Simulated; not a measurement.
Born–Oppenheimer molecular dynamics of a periodic cell of 26 atoms, Si₈HO₁₇ (surface SiO2(110), adsorbate OH). It starts from a relaxed structure.

All numbers below come from DFT PBE-D3(BJ), scalar-relativistic, plane waves, PAW. Settings: PAW set soft_1, cutoff 420 eV, k mesh 2x2x1, fermi-dirac smearing 0.02 eV, spin collinear.

| Quantity | Value |
| --- | --- |
| ensemble | NVT, Nosé–Hoover chain |
| time step | 0.75 fs |
| steps asked | 260 |
| set temperature | 700 K |
| thermostat | time constant 50 fs, chain length 5 |
| atoms held | 1, 2, 4, 6, 13, 14, 16, 18 |
| seed | 527466 |

Frames 3.75 fs apart, positions in Å, forces in eV/Å.

Velocities at 105 fs (Å/ps):

```
Si 0.00 0.00 0.00
Si 0.00 0.00 0.00
O 3.41 0.45 -1.09
O 0.00 0.00 0.00
O -3.44 -3.37 -0.35
O 0.00 0.00 0.00
Si 4.65 1.52 4.86
Si -1.13 -2.80 3.37
O -4.93 -8.06 5.30
O 4.50 3.71 -2.35
O 2.40 6.73 4.60
O 3.36 2.96 0.90
Si 0.00 0.00 0.00
Si 0.00 0.00 0.00
O 0.51 -5.12 9.10
O 0.00 0.00 0.00
O -2.18 3.82 6.61
O 0.00 0.00 0.00
Si -3.02 0.73 0.02
Si 0.97 -0.64 -0.61
O -8.27 3.32 6.49
O 0.22 -7.81 2.76
O 5.35 -1.21 -1.00
O -4.19 -1.81 -5.51
O 5.88 -8.55 13.14
H -20.79 55.85 -37.38
```

```xyz
26
Lattice="5.8926 0.0000 0.0000 0.0000 5.3290 0.0000 0.0000 0.0000 16.7500" Properties=species:S:1:pos:R:3:forces:R:3 time_fs=105 energy_less_start_eV=1.283 T=521
Si 0.000 0.000 1.000 0.25 -0.07 6.45
Si 2.946 1.332 1.000 0.25 1.36 0.15
O 0.122 0.059 2.750 -0.55 -0.38 0.55
O 1.143 1.332 1.000 -1.17 -0.02 -2.95
O 3.105 -0.021 2.035 -1.20 1.37 1.27
O 4.750 1.332 1.000 2.14 0.36 -2.82
Si 3.115 0.150 4.132 -1.40 0.74 0.15
Si 0.071 1.450 4.049 1.72 0.48 0.39
O 3.222 0.277 5.990 -0.69 -1.62 -1.27
O 4.186 1.528 3.919 0.43 -1.23 0.36
O 5.925 0.162 5.137 0.43 -0.19 -0.31
O 1.958 1.428 4.082 -0.11 -0.32 -1.06
Si 0.000 2.664 1.000 0.27 0.15 6.52
Si 2.946 3.997 1.000 0.13 -1.23 -0.39
O 0.145 2.708 2.731 -0.57 0.07 0.41
O 1.143 3.997 1.000 -1.31 0.39 -3.04
O 3.026 2.740 2.193 -0.55 -0.65 -1.55
O 4.750 3.997 1.000 2.36 -0.07 -2.99
Si 3.116 2.863 4.167 -2.52 -2.78 -0.79
Si 0.107 4.133 4.174 0.67 0.01 -0.39
O 2.867 2.700 5.937 0.57 0.75 -0.27
O 4.184 4.125 4.106 1.27 0.86 -0.70
O 6.022 2.776 5.123 -0.34 -0.01 -0.28
O 1.973 4.119 4.042 -0.53 1.13 0.71
O 3.761 1.527 6.306 -0.89 0.36 3.18
H 3.348 1.479 7.256 1.33 0.54 -1.33
26
Lattice="5.8926 0.0000 0.0000 0.0000 5.3290 0.0000 0.0000 0.0000 16.7500" Properties=species:S:1:pos:R:3:forces:R:3 time_fs=108.75 energy_less_start_eV=1.428 T=478
Si 0.000 0.000 1.000 0.29 -0.06 6.49
Si 2.946 1.332 1.000 0.22 1.35 0.36
O 0.132 0.059 2.748 -0.68 -0.48 0.67
O 1.143 1.332 1.000 -1.21 0.05 -2.96
O 3.087 -0.027 2.038 -0.97 1.63 1.09
O 4.750 1.332 1.000 2.07 0.35 -2.74
Si 3.129 0.158 4.150 -1.36 0.44 -0.03
Si 0.071 1.441 4.063 1.76 0.96 0.18
O 3.202 0.242 6.006 -0.03 -0.09 -0.24
O 4.204 1.536 3.912 -0.20 -1.54 0.62
O 5.935 0.185 5.153 0.32 -1.18 -0.57
O 1.971 1.438 4.081 0.02 -0.64 -0.88
Si 0.000 2.664 1.000 0.34 0.12 6.88
Si 2.946 3.997 1.000 0.09 -1.34 -0.21
O 0.144 2.689 2.766 -0.49 0.49 -0.71
O 1.143 3.997 1.000 -1.42 0.25 -3.00
O 3.016 2.751 2.210 -0.44 -0.83 -1.91
O 4.750 3.997 1.000 2.36 -0.12 -2.88
Si 3.098 2.859 4.165 -2.28 -2.76 -0.63
Si 0.112 4.131 4.171 0.63 0.09 -0.10
O 2.839 2.715 5.960 0.76 0.84 -0.91
O 4.191 4.100 4.113 0.95 1.51 -0.59
O 6.041 2.772 5.119 -0.38 0.20 0.15
O 1.956 4.117 4.025 0.07 1.40 0.96
O 3.781 1.496 6.360 0.16 -0.41 -1.60
H 3.306 1.703 7.151 -0.59 -0.24 2.58
26
Lattice="5.8926 0.0000 0.0000 0.0000 5.3290 0.0000 0.0000 0.0000 16.7500" Properties=species:S:1:pos:R:3:forces:R:3 time_fs=112.5 energy_less_start_eV=1.583 T=428
Si 0.000 0.000 1.000 0.33 -0.04 6.63
Si 2.946 1.332 1.000 0.16 1.27 0.49
O 0.137 0.055 2.752 -0.71 -0.46 0.55
O 1.143 1.332 1.000 -1.28 0.11 -2.97
O 3.061 -0.020 2.052 -0.69 1.41 0.66
O 4.750 1.332 1.000 2.01 0.33 -2.67
Si 3.137 0.167 4.169 -0.97 -0.17 -0.13
Si 0.080 1.437 4.077 1.52 1.11 -0.03
O 3.180 0.205 6.020 0.33 0.98 0.38
O 4.221 1.531 3.910 -0.81 -1.49 0.81
O 5.949 0.199 5.164 0.29 -1.74 -0.60
O 1.984 1.442 4.072 -0.14 -0.75 -0.67
Si 0.000 2.664 1.000 0.38 0.07 7.12
Si 2.946 3.997 1.000 0.06 -1.08 0.03
O 0.140 2.675 2.795 -0.33 0.81 -1.58
O 1.143 3.997 1.000 -1.53 0.14 -2.98
O 3.001 2.756 2.212 -0.30 -0.91 -1.93
O 4.750 3.997 1.000 2.30 -0.12 -2.76
Si 3.069 2.842 4.160 -1.32 -1.80 -0.42
Si 0.121 4.129 4.168 0.36 0.20 0.05
O 2.816 2.738 5.976 0.83 0.45 -0.71
O 4.204 4.087 4.116 0.02 1.44 -0.52
O 6.057 2.769 5.115 -0.33 0.31 0.55
O 1.939 4.127 4.015 0.72 1.19 1.06
O 3.799 1.462 6.410 -2.03 0.25 1.15
H 3.257 1.876 7.255 1.11 -1.54 -1.51
26
Lattice="5.8926 0.0000 0.0000 0.0000 5.3290 0.0000 0.0000 0.0000 16.7500" Properties=species:S:1:pos:R:3:forces:R:3 time_fs=116.25 energy_less_start_eV=1.446 T=501
Si 0.000 0.000 1.000 0.37 -0.01 6.86
Si 2.946 1.332 1.000 0.09 1.21 0.61
O 0.136 0.047 2.761 -0.64 -0.32 0.16
O 1.143 1.332 1.000 -1.37 0.15 -3.02
O 3.028 -0.001 2.071 -0.38 0.81 0.01
O 4.750 1.332 1.000 1.94 0.29 -2.65
Si 3.141 0.176 4.188 -0.38 -0.96 -0.11
Si 0.095 1.437 4.092 1.00 0.88 -0.10
O 3.161 0.175 6.037 0.39 1.37 0.69
O 4.231 1.514 3.915 -1.14 -1.11 0.85
O 5.966 0.198 5.170 0.31 -1.75 -0.58
O 1.995 1.439 4.058 -0.64 -0.79 -0.50
Si 0.000 2.664 1.000 0.41 0.01 7.25
Si 2.946 3.997 1.000 0.03 -0.62 0.33
O 0.132 2.666 2.812 -0.15 0.94 -2.02
O 1.143 3.997 1.000 -1.59 0.08 -3.00
O 2.984 2.752 2.198 -0.15 -0.88 -1.68
O 4.750 3.997 1.000 2.16 -0.06 -2.66
Si 3.034 2.816 4.153 0.03 -0.35 0.11
Si 0.131 4.128 4.164 -0.08 0.35 0.18
O 2.800 2.766 5.985 0.86 0.21 -0.98
O 4.219 4.086 4.114 -0.94 0.98 -0.52
O 6.070 2.769 5.117 -0.22 0.33 0.71
O 1.928 4.148 4.014 1.23 0.66 1.00
O 3.802 1.430 6.467 -0.70 -0.52 -1.57
H 3.323 1.863 7.226 -0.43 -0.91 0.62
26
Lattice="5.8926 0.0000 0.0000 0.0000 5.3290 0.0000 0.0000 0.0000 16.7500" Properties=species:S:1:pos:R:3:forces:R:3 time_fs=120 energy_less_start_eV=1.282 T=590
Si 0.000 0.000 1.000 0.41 0.00 7.07
Si 2.946 1.332 1.000 0.00 1.10 0.60
O 0.129 0.036 2.771 -0.51 -0.10 -0.26
O 1.143 1.332 1.000 -1.47 0.15 -3.10
O 2.991 0.025 2.090 -0.03 0.03 -0.62
O 4.750 1.332 1.000 1.87 0.23 -2.63
Si 3.142 0.180 4.206 0.10 -1.79 -0.05
Si 0.117 1.442 4.107 0.38 0.44 -0.14
O 3.145 0.156 6.059 0.44 1.44 0.53
O 4.232 1.487 3.928 -1.07 -0.46 0.83
O 5.985 0.183 5.171 0.29 -1.23 -0.48
O 2.001 1.431 4.039 -1.28 -0.76 -0.34
Si 0.000 2.664 1.000 0.43 -0.02 7.27
Si 2.946 3.997 1.000 -0.02 -0.06 0.51
O 0.123 2.666 2.812 -0.02 0.82 -1.87
O 1.143 3.997 1.000 -1.63 0.08 -3.06
O 2.966 2.742 2.169 0.01 -0.76 -1.15
O 4.750 3.997 1.000 2.00 0.01 -2.60
Si 2.998 2.787 4.147 1.27 1.10 0.73
Si 0.141 4.128 4.162 -0.55 0.40 0.18
O 2.792 2.795 5.987 0.92 -0.23 -1.05
O 4.226 4.093 4.108 -1.43 0.45 -0.53
O 6.082 2.772 5.124 -0.15 0.26 0.59
O 1.927 4.174 4.022 1.37 -0.08 0.81
O 3.799 1.392 6.511 -0.59 -0.53 -2.13
H 3.325 1.740 7.288 -0.73 -0.52 0.89
26
Lattice="5.8926 0.0000 0.0000 0.0000 5.3290 0.0000 0.0000 0.0000 16.7500" Properties=species:S:1:pos:R:3:forces:R:3 time_fs=123.75 energy_less_start_eV=1.266 T=621
Si 0.000 0.000 1.000 0.44 0.00 7.20
Si 2.946 1.332 1.000 -0.09 0.92 0.42
O 0.118 0.024 2.779 -0.35 0.15 -0.56
O 1.143 1.332 1.000 -1.60 0.13 -3.19
O 2.954 0.052 2.104 0.32 -0.75 -1.05
O 4.750 1.332 1.000 1.80 0.16 -2.62
Si 3.144 0.176 4.224 0.26 -2.34 -0.04
Si 0.140 1.449 4.121 -0.21 -0.03 -0.22
O 3.132 0.149 6.087 0.44 1.04 -0.18
O 4.224 1.456 3.947 -0.68 0.34 0.75
O 6.007 0.158 5.169 0.17 -0.37 -0.27
O 1.997 1.415 4.017 -1.63 -0.57 -0.15
Si 0.000 2.664 1.000 0.44 -0.04 7.18
Si 2.946 3.997 1.000 -0.09 0.47 0.48
O 0.114 2.672 2.796 0.05 0.53 -1.19
O 1.143 3.997 1.000 -1.66 0.13 -3.14
O 2.946 2.725 2.131 0.18 -0.51 -0.43
O 4.750 3.997 1.000 1.84 0.10 -2.56
Si 2.967 2.764 4.144 2.12 2.08 1.27
Si 0.148 4.131 4.160 -0.90 0.26 0.01
O 2.791 2.823 5.979 0.88 -0.61 -1.02
O 4.221 4.105 4.097 -1.31 -0.07 -0.50
O 6.092 2.776 5.136 -0.17 0.14 0.20
O 1.937 4.200 4.037 1.04 -0.87 0.54
O 3.791 1.349 6.540 -2.61 0.27 1.38
H 3.249 1.550 7.444 1.34 -0.58 -2.33
26
Lattice="5.8926 0.0000 0.0000 0.0000 5.3290 0.0000 0.0000 0.0000 16.7500" Properties=species:S:1:pos:R:3:forces:R:3 time_fs=127.5 energy_less_start_eV=1.321 T=618
Si 0.000 0.000 1.000 0.46 -0.01 7.26
Si 2.946 1.332 1.000 -0.16 0.58 0.17
O 0.103 0.013 2.783 -0.20 0.34 -0.73
O 1.143 1.332 1.000 -1.71 0.09 -3.33
O 2.919 0.073 2.110 0.65 -1.40 -1.29
O 4.750 1.332 1.000 1.70 0.09 -2.65
Si 3.147 0.161 4.243 0.12 -2.21 0.00
Si 0.163 1.456 4.134 -0.73 -0.46 -0.24
O 3.123 0.150 6.113 0.03 -0.09 -1.28
O 4.210 1.427 3.973 -0.24 1.07 0.58
O 6.031 0.128 5.164 -0.06 0.58 0.00
O 1.979 1.395 3.993 -1.32 -0.11 0.06
Si 0.000 2.664 1.000 0.45 -0.03 7.02
Si 2.946 3.997 1.000 -0.16 0.96 0.38
O 0.105 2.684 2.771 0.07 0.19 -0.25
O 1.143 3.997 1.000 -1.64 0.18 -3.26
O 2.929 2.703 2.087 0.34 -0.11 0.27
O 4.750 3.997 1.000 1.65 0.16 -2.58
Si 2.946 2.749 4.147 2.46 2.20 1.73
Si 0.152 4.135 4.158 -1.06 -0.03 -0.22
O 2.797 2.847 5.963 0.68 -0.72 -0.98
O 4.205 4.116 4.081 -0.67 -0.60 -0.46
O 6.102 2.782 5.150 -0.24 0.03 -0.33
O 1.956 4.219 4.056 0.28 -1.56 0.20
O 3.763 1.306 6.576 0.53 0.08 -2.86
H 3.300 1.295 7.381 -1.24 0.79 2.81
26
Lattice="5.8926 0.0000 0.0000 0.0000 5.3290 0.0000 0.0000 0.0000 16.7500" Properties=species:S:1:pos:R:3:forces:R:3 time_fs=131.25 energy_less_start_eV=1.528 T=547
Si 0.000 0.000 1.000 0.47 -0.01 7.24
Si 2.946 1.332 1.000 -0.21 0.02 -0.20
O 0.087 0.005 2.780 -0.09 0.43 -0.67
O 1.143 1.332 1.000 -1.81 0.07 -3.48
O 2.889 0.083 2.106 0.94 -1.83 -1.27
O 4.750 1.332 1.000 1.60 0.04 -2.69
Si 3.151 0.135 4.262 -0.27 -1.31 -0.04
Si 0.182 1.461 4.147 -1.12 -0.70 -0.30
O 3.113 0.150 6.129 -0.60 -1.23 -2.09
O 4.194 1.407 4.005 0.05 1.49 0.37
O 6.055 0.104 5.159 -0.36 1.32 0.33
O 1.950 1.373 3.969 -0.36 0.50 0.26
Si 0.000 2.664 1.000 0.44 -0.02 6.80
Si 2.946 3.997 1.000 -0.23 1.40 0.22
O 0.096 2.697 2.742 0.05 -0.11 0.71
O 1.143 3.997 1.000 -1.60 0.21 -3.39
O 2.913 2.680 2.046 0.49 0.42 0.87
O 4.750 3.997 1.000 1.47 0.18 -2.64
Si 2.936 2.745 4.158 2.31 1.55 1.98
Si 0.150 4.139 4.155 -1.03 -0.42 -0.54
O 2.809 2.865 5.939 0.50 -0.73 -0.79
O 4.183 4.122 4.062 0.32 -1.09 -0.41
O 6.109 2.789 5.161 -0.39 -0.05 -0.78
O 1.977 4.225 4.078 -0.73 -1.99 -0.19
O 3.734 1.264 6.599 -0.93 0.44 1.97
H 3.284 1.130 7.521 1.06 1.41 -1.29
```

Of the whole run (195 fs, mean temperature of the second half 719 K): The conserved energy stayed within 1 meV per atom of its start (net change -0.47 meV per atom), so there is no drift, though single steps change it by up to 30 meV in the whole system, a sign of fast motions only just resolved. A run of 0.2 ps of so small a system gives no equilibrium averages. Limits of this set-up: coarse k mesh, thin slab, slab without dipole correction.

Time of the run: 25 min on 2 threads of Arm Neoverse V2, on a shared host, peak memory 0.99 GiB.
